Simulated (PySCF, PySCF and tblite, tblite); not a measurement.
# C₉H₁₈: conformers and averaged spectra, part 4 of 4

PySCF and tblite. Atoms count from 0.

## 15. Shieldings, conformer 6: PBE0/6-31G*

What the job is given:

```
{"job": {"xc": "PBE0", "basis": "6-31G*", "kind": "nmr", "pop": false}, "charge": 0, "multiplicity": 1}
C      3.218138     0.831589     0.075079
C      2.564326    -0.521955    -0.182789
C      1.284995    -0.423921    -1.027403
C     -0.016791    -0.536014    -0.224873
C     -1.215475    -0.574930    -1.176659
C     -2.527598    -0.716668    -0.411519
C     -2.694883     0.432309     0.576827
C     -1.509692     0.474686     1.534989
C     -0.197138     0.612745     0.767813
H      3.517282     1.291533    -0.864542
H      4.105878     0.712170     0.693038
H      2.536317     1.508352     0.582630
H      3.288941    -1.156371    -0.697858
H      2.336526    -1.004451     0.769865
H      1.284792     0.520290    -1.576284
H      1.284144    -1.226632    -1.768727
H      0.006178    -1.477605     0.337050
H     -1.236918     0.347627    -1.762127
H     -1.104405    -1.408597    -1.874187
H     -2.529414    -1.664418     0.132330
H     -3.365219    -0.732095    -1.112441
H     -3.624673     0.312355     1.137267
H     -2.753263     1.376094     0.029427
H     -1.488682    -0.446334     2.122982
H     -1.620532     1.310851     2.229294
H     -0.193042     1.560969     0.224437
H      0.630314     0.624844     1.478544
```

Standard output:

```text
coarse grid: 20936 points
cycle   1  E = -353.3703590479  dE =  8.708e-01  |g| = 5.293e-01  |ddm| = 4.287e+00
cycle   2  E = -353.3536366112  dE =  1.672e-02  |g| = 6.020e-01  |ddm| = 1.263e+00
cycle   3  E = -353.4498101307  dE = -9.617e-02  |g| = 4.255e-02  |ddm| = 6.839e-01
cycle   4  E = -353.4501478251  dE = -3.377e-04  |g| = 1.966e-02  |ddm| = 6.759e-02
cycle   5  E = -353.4502364709  dE = -8.865e-05  |g| = 5.522e-03  |ddm| = 2.391e-02
cycle   6  E = -353.4502440864  dE = -7.616e-06  |g| = 5.400e-04  |ddm| = 5.856e-03
final grid: 197568 points
cycle   7  E = -353.3738971144  dE = -7.659e-05  |g| = 1.138e-02  |ddm| = 3.917e-02
cycle   8  E = -353.3738875849  dE =  9.529e-06  |g| = 1.306e-02  |ddm| = 2.603e-02
cycle   9  E = -353.3739324281  dE = -4.484e-05  |g| = 8.110e-04  |ddm| = 1.394e-02
cycle  10  E = -353.3739325747  dE = -1.466e-07  |g| = 2.269e-04  |ddm| = 1.184e-03
cycle  11  E = -353.3739325868  dE = -1.210e-08  |g| = 6.006e-05  |ddm| = 2.651e-04
cycle  12  E = -353.3739325877  dE = -9.059e-10  |g| = 9.972e-06  |ddm| = 7.340e-05
converged SCF energy = -353.3739325877

GIAO shielding tensors (ppm)
atom      isotropic    diamagn.    paramagn.     s11        s22        s33       span
  0 C      177.751     246.593     -68.841    163.906    174.114    195.234     31.329
  1 C      173.430     242.296     -68.866    161.572    172.676    186.041     24.469
  2 C      158.315     244.392     -86.077    145.810    152.620    176.515     30.705
  3 C      154.654     239.397     -84.744    139.188    158.595    166.179     26.992
  4 C      160.531     244.837     -84.307    154.084    155.878    171.630     17.546
  5 C      168.232     242.269     -74.038    165.751    169.135    169.808      4.057
  6 C      168.321     242.219     -73.898    165.226    167.940    171.798      6.573
  7 C      168.318     242.953     -74.636    165.185    169.617    170.151      4.967
  8 C      163.703     245.429     -81.726    153.379    167.509    170.223     16.844
  9 H       31.458      29.593       1.865     27.684     29.351     37.339      9.655
 10 H       31.354      28.961       2.393     26.865     28.351     38.846     11.982
 11 H       31.275      30.020       1.255     26.072     32.821     34.933      8.861
 12 H       30.623      29.942       0.681     25.006     29.813     37.051     12.044
 13 H       31.028      30.414       0.614     26.954     31.426     34.703      7.749
 14 H       31.460      32.326      -0.866     27.510     32.462     34.408      6.897
 15 H       30.599      31.632      -1.033     24.963     31.657     35.177     10.214
 16 H       30.927      31.834      -0.908     27.245     31.248     34.288      7.043
 17 H       31.231      31.511      -0.279     27.436     31.041     35.217      7.782
 18 H       30.677      31.089      -0.412     25.621     30.547     35.864     10.243
 19 H       30.944      29.753       1.191     27.414     29.045     36.371      8.958
 20 H       30.580      28.956       1.623     25.613     28.671     37.455     11.843
 21 H       30.604      28.786       1.818     25.856     28.475     37.481     11.626
 22 H       31.026      29.470       1.556     27.848     28.740     36.489      8.641
 23 H       30.984      30.372       0.612     27.161     29.432     36.359      9.199
 24 H       30.499      29.575       0.924     25.437     28.974     37.085     11.648
 25 H       31.345      32.291      -0.945     27.239     31.481     35.315      8.076
 26 H       30.234      32.052      -1.818     24.252     31.246     35.203     10.951
```

It took 31 s on 1 thread of Arm Neoverse V1, shared host; peak memory 0.84 GiB.

Key values: HOMO -7.82 eV, LUMO 2.73 eV; dipole 0.09 D.

## 16. Shieldings, conformer 7: PBE0/6-31G*

What the job is given:

```
{"job": {"xc": "PBE0", "basis": "6-31G*", "kind": "nmr", "pop": false}, "charge": 0, "multiplicity": 1}
C      3.286491     0.099738    -0.023979
C      2.196997    -0.964926     0.031988
C      0.933997    -0.590650    -0.746790
C      0.186163     0.642438    -0.223992
C     -0.383595     0.465108     1.187478
C     -1.545695    -0.523131     1.227379
C     -2.655467    -0.079753     0.279861
C     -2.116770     0.062010    -1.139932
C     -0.949697     1.045210    -1.173501
H      4.191887    -0.262776     0.458203
H      2.975041     1.007837     0.485750
H      3.524110     0.347742    -1.056469
H      2.591689    -1.891024    -0.394522
H      1.945674    -1.172088     1.073635
H      1.216122    -0.398869    -1.785772
H      0.266719    -1.453025    -0.745325
H      0.899286     1.473807    -0.197982
H      0.401256     0.142720     1.873225
H     -0.741408     1.437512     1.536809
H     -1.932825    -0.587881     2.247093
H     -1.199223    -1.518620     0.944374
H     -3.050110     0.883444     0.613335
H     -3.475374    -0.801366     0.298926
H     -2.909076     0.416946    -1.803327
H     -1.793432    -0.913370    -1.507513
H     -0.565360     1.127691    -2.192846
H     -1.317296     2.031698    -0.878384
```

Standard output:

```text
coarse grid: 20936 points
cycle   1  E = -353.3702105733  dE =  8.750e-01  |g| = 5.334e-01  |ddm| = 4.290e+00
cycle   2  E = -353.3487980113  dE =  2.141e-02  |g| = 6.209e-01  |ddm| = 1.285e+00
cycle   3  E = -353.4505139978  dE = -1.017e-01  |g| = 4.515e-02  |ddm| = 7.050e-01
cycle   4  E = -353.4508907920  dE = -3.768e-04  |g| = 2.031e-02  |ddm| = 6.930e-02
cycle   5  E = -353.4509857740  dE = -9.498e-05  |g| = 5.624e-03  |ddm| = 2.517e-02
cycle   6  E = -353.4509937364  dE = -7.962e-06  |g| = 5.240e-04  |ddm| = 5.751e-03
final grid: 197568 points
cycle   7  E = -353.3738552841  dE = -1.011e-04  |g| = 1.167e-02  |ddm| = 4.614e-02
cycle   8  E = -353.3738441054  dE =  1.118e-05  |g| = 1.355e-02  |ddm| = 2.646e-02
cycle   9  E = -353.3738922213  dE = -4.812e-05  |g| = 9.050e-04  |ddm| = 1.449e-02
cycle  10  E = -353.3738923993  dE = -1.780e-07  |g| = 2.572e-04  |ddm| = 1.317e-03
cycle  11  E = -353.3738924149  dE = -1.561e-08  |g| = 6.716e-05  |ddm| = 3.065e-04
cycle  12  E = -353.3738924160  dE = -1.150e-09  |g| = 1.038e-05  |ddm| = 8.001e-05
cycle  13  E = -353.3738924160  dE = -2.512e-11  |g| = 2.979e-06  |ddm| = 1.453e-05
converged SCF energy = -353.3738924160

GIAO shielding tensors (ppm)
atom      isotropic    diamagn.    paramagn.     s11        s22        s33       span
  0 C      182.561     246.312     -63.751    169.461    183.255    194.966     25.505
  1 C      175.933     242.436     -66.503    168.378    176.060    183.363     14.985
  2 C      164.730     244.741     -80.011    146.726    170.346    177.119     30.393
  3 C      167.607     238.899     -71.292    164.455    167.608    170.758      6.303
  4 C      169.430     244.110     -74.679    161.560    172.313    174.418     12.858
  5 C      174.481     243.415     -68.933    167.361    173.800    182.283     14.922
  6 C      167.989     241.921     -73.931    165.220    167.892    170.855      5.635
  7 C      173.407     242.811     -69.404    167.051    173.427    179.743     12.692
  8 C      162.190     243.412     -81.222    152.286    162.611    171.673     19.387
  9 H       31.338      28.770       2.569     26.734     28.603     38.678     11.943
 10 H       31.211      29.949       1.261     26.015     31.861     35.756      9.741
 11 H       31.756      29.597       2.158     27.598     29.841     37.828     10.230
 12 H       30.787      30.091       0.696     24.984     29.965     37.412     12.427
 13 H       30.744      30.654       0.090     26.027     31.262     34.944      8.917
 14 H       31.209      32.197      -0.988     25.862     31.790     35.975     10.113
 15 H       30.091      32.035      -1.944     25.113     31.294     33.867      8.754
 16 H       30.294      31.813      -1.519     25.374     29.962     35.546     10.172
 17 H       30.479      31.377      -0.898     25.428     30.555     35.453     10.025
 18 H       30.885      31.456      -0.570     26.942     29.059     36.655      9.714
 19 H       30.899      29.873       1.025     25.695     28.992     38.009     12.314
 20 H       30.726      30.673       0.053     26.839     30.377     34.963      8.124
 21 H       30.988      29.774       1.214     27.311     28.901     36.752      9.441
 22 H       30.598      28.872       1.726     25.952     28.401     37.440     11.488
 23 H       30.865      29.403       1.462     25.813     28.755     38.027     12.215
 24 H       30.683      30.077       0.606     26.985     30.035     35.030      8.044
 25 H       30.809      30.696       0.114     26.361     29.608     36.460     10.099
 26 H       30.582      30.976      -0.394     26.717     28.823     36.205      9.488
```

Run time: 32 s. Hardware: 1 thread of Arm Neoverse V1, shared host; peak memory 0.84 GiB.

In short: HOMO -7.92 eV, LUMO 2.46 eV; dipole 0.04 D.

## 17. Shieldings, conformer 8: PBE0/6-31G*

What the job is given:

```
{"job": {"xc": "PBE0", "basis": "6-31G*", "kind": "nmr", "pop": false}, "charge": 0, "multiplicity": 1}
C      2.995286     0.851903    -0.686724
C      2.270963    -0.487258    -0.593750
C      1.500577    -0.669315     0.721988
C     -0.003056    -0.357293     0.678393
C     -0.778815    -1.357110    -0.182060
C     -2.278615    -1.086717    -0.098672
C     -2.591260     0.337734    -0.546083
C     -1.813091     1.341723     0.298476
C     -0.314325     1.064747     0.212078
H      3.526939     0.928370    -1.633261
H      3.720989     0.946778     0.118593
H      2.299618     1.683195    -0.618088
H      1.594421    -0.591650    -1.442334
H      3.015865    -1.281707    -0.679966
H      1.603996    -1.705747     1.053432
H      1.963200    -0.040834     1.486779
H     -0.371032    -0.457659     1.707969
H     -0.461596    -1.278224    -1.223669
H     -0.567032    -2.374817     0.154270
H     -2.614295    -1.223496     0.932251
H     -2.820178    -1.800669    -0.723414
H     -3.663210     0.529303    -0.460688
H     -2.313090     0.456062    -1.596161
H     -2.137011     1.267100     1.339484
H     -2.022525     2.357784    -0.043958
H      0.008423     1.191293    -0.822598
H      0.228959     1.782926     0.830472
```

Standard output:

```text
coarse grid: 20936 points
cycle   1  E = -353.3698968195  dE =  8.719e-01  |g| = 5.304e-01  |ddm| = 4.286e+00
cycle   2  E = -353.3510321170  dE =  1.886e-02  |g| = 6.100e-01  |ddm| = 1.272e+00
cycle   3  E = -353.4495095170  dE = -9.848e-02  |g| = 4.440e-02  |ddm| = 6.931e-01
cycle   4  E = -353.4498870564  dE = -3.775e-04  |g| = 1.936e-02  |ddm| = 6.981e-02
cycle   5  E = -353.4499725711  dE = -8.551e-05  |g| = 5.575e-03  |ddm| = 2.376e-02
cycle   6  E = -353.4499802919  dE = -7.721e-06  |g| = 5.911e-04  |ddm| = 5.910e-03
final grid: 197568 points
cycle   7  E = -353.3725874242  dE = -8.703e-05  |g| = 1.133e-02  |ddm| = 4.408e-02
cycle   8  E = -353.3725770438  dE =  1.038e-05  |g| = 1.316e-02  |ddm| = 2.608e-02
cycle   9  E = -353.3726224275  dE = -4.538e-05  |g| = 8.566e-04  |ddm| = 1.402e-02
cycle  10  E = -353.3726225920  dE = -1.645e-07  |g| = 2.282e-04  |ddm| = 1.252e-03
cycle  11  E = -353.3726226040  dE = -1.205e-08  |g| = 6.603e-05  |ddm| = 2.724e-04
cycle  12  E = -353.3726226051  dE = -1.087e-09  |g| = 1.107e-05  |ddm| = 8.022e-05
cycle  13  E = -353.3726226052  dE = -3.047e-11  |g| = 2.852e-06  |ddm| = 1.640e-05
converged SCF energy = -353.3726226052

GIAO shielding tensors (ppm)
atom      isotropic    diamagn.    paramagn.     s11        s22        s33       span
  0 C      177.716     246.633     -68.918    163.812    174.112    195.224     31.412
  1 C      177.882     242.822     -64.940    171.977    175.959    185.710     13.734
  2 C      159.525     242.670     -83.145    152.143    155.014    171.417     19.274
  3 C      157.147     238.551     -81.404    148.407    150.556    172.477     24.070
  4 C      163.950     244.954     -81.004    155.875    166.569    169.406     13.531
  5 C      167.938     242.143     -74.205    165.750    168.564    169.500      3.750
  6 C      168.436     242.415     -73.979    165.094    168.048    172.166      7.072
  7 C      167.670     242.585     -74.915    164.726    168.762    169.523      4.797
  8 C      164.139     245.343     -81.205    160.421    164.977    167.018      6.597
  9 H       31.368      29.117       2.251     26.859     28.430     38.816     11.957
 10 H       31.506      29.712       1.794     27.696     29.270     37.553      9.858
 11 H       31.294      30.053       1.241     25.931     32.980     34.971      9.040
 12 H       30.870      30.788       0.082     26.040     32.287     34.285      8.245
 13 H       30.915      30.273       0.642     25.082     30.041     37.622     12.541
 14 H       30.627      30.991      -0.363     25.680     30.313     35.888     10.208
 15 H       30.941      31.498      -0.556     26.643     30.763     35.418      8.775
 16 H       30.668      31.622      -0.953     26.406     30.774     34.825      8.419
 17 H       30.873      31.447      -0.575     26.632     31.611     34.376      7.744
 18 H       30.891      31.123      -0.232     25.523     30.533     36.617     11.094
 19 H       30.923      29.943       0.980     27.277     29.004     36.490      9.213
 20 H       30.515      29.025       1.491     25.606     28.598     37.342     11.737
 21 H       30.620      28.876       1.744     25.864     28.485     37.511     11.647
 22 H       31.044      29.449       1.595     28.079     28.711     36.342      8.262
 23 H       30.964      30.273       0.690     27.228     29.148     36.515      9.287
 24 H       30.485      29.351       1.133     25.540     28.777     37.137     11.597
 25 H       30.913      32.234      -1.321     26.341     31.519     34.879      8.538
 26 H       30.627      31.564      -0.937     25.139     31.003     35.739     10.599
```

It took 33 s on 1 thread of Arm Neoverse V1, shared host; peak memory 0.84 GiB.

In short: HOMO -7.91 eV, LUMO 2.70 eV; dipole 0.10 D.

## 18. The ensemble: properties at PBE0/6-31G*

What the job is given:

```
{"job": {"study": "conf", "smiles": "CCCC1CCCCC1", "search": {"seed": 2091, "n_embed": 150, "ff_keep": 22, "window": 3.0, "nmax": 10, "temps": [180, 230, 298.15, 330, 400], "t_ref": 298.15, "order": 0.002}, "level": {"nmr": {"xc": "PBE0", "basis": "6-31G*"}}, "kind": "conf"}, "charge": 0, "multiplicity": 1}
C     -3.784273    -0.664300    -0.114003
C     -2.354780    -0.652043     0.414447
C     -1.424831     0.136045    -0.506021
C     -0.004483     0.305436     0.043561
C      0.775006     1.312506    -0.806304
C      2.186180     1.517824    -0.264468
C      2.939128     0.192558    -0.222640
C      2.174331    -0.818697     0.624427
C      0.761273    -1.018200     0.083146
H     -4.174667     0.348858    -0.183808
H     -4.432469    -1.236915     0.545541
H     -3.819828    -1.112387    -1.104731
H     -2.340990    -0.202181     1.410005
H     -2.002024    -1.680362     0.508523
H     -1.377635    -0.356676    -1.480344
H     -1.855750     1.128795    -0.662164
H     -0.073667     0.697113     1.065429
H      0.831482     0.945052    -1.834019
H      0.245314     2.267926    -0.823515
H      2.129570     1.933821     0.744429
H      2.723203     2.233509    -0.890932
H      3.939986     0.343283     0.187788
H      3.048382    -0.194439    -1.238551
H      2.118139    -0.457940     1.654372
H      2.704289    -1.773865     0.634194
H      0.815139    -1.430637    -0.927464
H      0.234080    -1.737658     0.711804
```

Standard output:

```text
conformer  sym    E(xTB)   E(DFT)   G(298.15 K)  weight  dipole/D
    1     C1      0.000    0.000    0.000   0.5732    0.074
    2     C1      0.582    0.169    0.424   0.2802    0.026
    3     Cs      0.704    0.674    1.242   0.0705    0.077
    4     C1      1.416    1.401    1.639   0.0360    0.048
    5     C1      1.678    2.217    2.578   0.0074    0.048
    6     C1      1.841    2.120    2.373   0.0104    0.089
    7     C1      2.106    1.715    2.015   0.0191    0.044
    8     C1      2.551    2.696    3.085   0.0031    0.100

mean shielding (ppm) by class
class atoms           180 K      230 K   298.15 K      330 K      400 K
  0 C  0            180.349    180.421    180.466    180.474    180.477
  1 C  1            173.818    173.984    174.121    174.162    174.221
  2 C  2            155.464     155.69    156.016    156.168     156.48
  3 C  3            158.153    158.405    158.667    158.765     158.94
  4 C  4,8          162.153    162.265    162.401    162.457    162.561
  5 C  5,7          168.285    168.363    168.505    168.575     168.72
  6 C  6            168.107     168.11    168.116    168.119    168.127
  7 H  9,10,11       31.402     31.403     31.403     31.402     31.401
  8 H  12,13         30.837     30.837     30.837     30.837     30.837
  9 H  14,15          31.02     31.009     30.994     30.987     30.974
 10 H  16            30.861     30.843     30.823     30.815       30.8
 11 H  17,25         31.296     31.279     31.252     31.239     31.213
 12 H  18,26         30.495     30.505     30.519     30.524     30.535
 13 H  19,23          30.94     30.938     30.935     30.934     30.932
 14 H  20,24         30.547     30.548     30.552     30.553     30.557
 15 H  21            30.599     30.606     30.617     30.623     30.635
 16 H  22            31.019     31.013     31.002     30.996     30.985
```

The search (ETKDG and KDG, MMFF94s, GFN2-xTB) embedded 150 structures, kept 20 distinct ones after the force field and 11 after xTB; 8 were carried on (window 3.0 kcal/mol at the search's own energies). Energies: PBE0/6-31G* with D3(BJ).

Conformer by conformer (298 K):

| no. | group | mirror pair | ΔE xTB | ΔE DFT | ΔG | weight (%) | μ (D) | C0–C1–C2–C3 (°) | C1–C2–C3–C4 (°) | A, B, C (GHz) |
| --- | --- | --- | --- | --- | --- | --- | --- | --- | --- | --- |
| 1 | C1 | yes | 0.00 | 0.00 | 0.00 | 57.3 | 0.07 | 174 | -170 | 3.77, 0.78, 0.69 |
| 2 | C1 | yes | 0.58 | 0.17 | 0.42 | 28.0 | 0.03 | -61 | -63 | 3.09, 0.90, 0.80 |
| 3 | Cs | no | 0.70 | 0.67 | 1.24 | 7.0 | 0.08 | 180 | 62 | 3.44, 0.83, 0.75 |
| 4 | C1 | yes | 1.42 | 1.40 | 1.64 | 3.6 | 0.05 | 176 | -165 | 2.91, 0.90, 0.83 |
| 5 | C1 | yes | 1.68 | 2.22 | 2.58 | 0.7 | 0.05 | 66 | -103 | 3.07, 0.92, 0.78 |
| 6 | C1 | yes | 1.84 | 2.12 | 2.37 | 1.0 | 0.09 | -102 | -174 | 3.24, 0.89, 0.76 |
| 7 | C1 | yes | 2.11 | 1.72 | 2.02 | 1.9 | 0.04 | -63 | -64 | 3.06, 0.96, 0.87 |
| 8 | C1 | yes | 2.55 | 2.70 | 3.08 | 0.3 | 0.10 | 98 | 68 | 2.93, 0.96, 0.83 |

Energies in kcal/mol. ΔG holds xTB vibrations and rotation, symmetry numbers and mirror pairs.

Weights (%) by temperature:

| no. | 180 K | 230 K | 298 K | 330 K | 400 K |
| --- | --- | --- | --- | --- | --- |
| 1 | 70.0 | 64.0 | 57.3 | 54.6 | 49.4 |
| 2 | 25.0 | 27.2 | 28.0 | 28.0 | 27.4 |
| 3 | 3.7 | 5.4 | 7.0 | 7.6 | 8.4 |
| 4 | 0.8 | 1.9 | 3.6 | 4.4 | 5.9 |
| 7 | 0.3 | 0.8 | 1.9 | 2.5 | 3.8 |
| 6 | 0.1 | 0.4 | 1.0 | 1.4 | 2.4 |

How the weights hang on the way they are made:

| scheme | 1 | 2 | 3 | 4 | 7 | 6 | mean μ (D) |
| --- | --- | --- | --- | --- | --- | --- | --- |
| DFT free energy | 57 | 28 | 7 | 4 | 2 | 1 | 0.06 |
| DFT energy, symmetry counted | 47 | 35 | 8 | 4 | 3 | 1 | 0.06 |
| DFT energy alone | 44 | 33 | 14 | 4 | 2 | 1 | 0.06 |
| xTB energy, symmetry counted | 57 | 21 | 9 | 5 | 2 | 3 | 0.06 |
| xTB free energy | 66 | 16 | 8 | 4 | 1 | 2 | 0.07 |
| lowest conformer only | 100 | 0 | 0 | 0 | 0 | 0 | 0.07 |
| equal weights | 12 | 12 | 12 | 12 | 12 | 12 | 0.06 |
| conformers found from three starts alone | 100 | 0 | 0 | 0 | 0 | 0 | 0.07 |

Shifts against references run at the same level (13C TMS 196.4, 1H TMS 32.41 ppm of shielding), by class of atoms, at 298 K:

| atoms | environment | no. 1 | no. 2 | no. 3 | average |
| --- | --- | --- | --- | --- | --- |
| C2 | sp3 CH2 | 41.7 | 39.2 | 40.2 | 40.4 |
| C3 | sp3 CH in a ring | 39.8 | 33.9 | 38.6 | 37.7 |
| C4, C8 | sp3 CH2 in a ring | 34.6 | 33.6 | 32.3 | 34.0 |
| C6 | sp3 CH2 in a ring | 28.3 | 28.4 | 28.0 | 28.3 |
| C5, C7 | sp3 CH2 in a ring | 28.1 | 28.1 | 28.7 | 27.9 |
| C1 | sp3 CH2 | 23.6 | 20.1 | 18.7 | 22.3 |
| C0 | methyl carbon | 16.8 | 13.9 | 16.9 | 15.9 |
| H18, H26 | hydrogen on an sp3 CH2 in a ring | 1.94 | 1.90 | 1.65 | 1.89 |
| H20, H24 | hydrogen on an sp3 CH2 in a ring | 1.86 | 1.88 | 1.90 | 1.86 |
| H21 | hydrogen on an sp3 CH2 in a ring | 1.81 | 1.83 | 1.79 | 1.79 |
| H16 | hydrogen on an sp3 CH in a ring | 1.47 | 1.75 | 1.70 | 1.59 |
| H12, H13 | hydrogen on an sp3 CH2 | 1.56 | 1.62 | 1.48 | 1.57 |
| H19, H23 | hydrogen on an sp3 CH2 in a ring | 1.47 | 1.48 | 1.48 | 1.48 |
| H14, H15 | hydrogen on an sp3 CH2 | 1.36 | 1.44 | 1.58 | 1.42 |
| H22 | hydrogen on an sp3 CH2 in a ring | 1.39 | 1.39 | 1.34 | 1.41 |
| H17, H25 | hydrogen on an sp3 CH2 in a ring | 1.11 | 1.04 | 1.52 | 1.16 |
| H9, H10, H11 | hydrogen on a methyl carbon | 1.02 | 0.99 | 0.98 | 1.01 |

Effective distances for nuclear Overhauser effects, ⟨r⁻⁶⟩^(−1/6) over all pairs of two classes (Å): H21···H22 1.77; H17···H18 1.98; H19···H20 1.98; H16···H18 2.47; H19···H21 2.47; H20···H22 2.47; H20···H21 2.51; H16···H19 2.56.

## 19. Outcome

What follows sums up all 4 parts.

| quantity | value |
| --- | --- |
| conformers | 8; the first in weight is no. 1 (C1), 57 % at 298 K |
| root-mean-square dipole | 0.06 D |
| averaged 13C shifts (PBE0/6-31G*) | 40.4, 37.7, 34.0, 28.3, 27.9, 22.3, 15.9 ppm |
| averaged 1H shifts (PBE0/6-31G*) | 1.89, 1.86, 1.79, 1.59, 1.57, 1.48, 1.42, 1.41, 1.16, 1.01 ppm |

What this shows: At 298 K conformer 1 holds 57 % of the ensemble (70 % at 180 K, 49 % at 400 K). Among conformers over 5 %, C3 differs by 5.9 ppm, while the average moves by 0.8 ppm from 180 to 400 K.
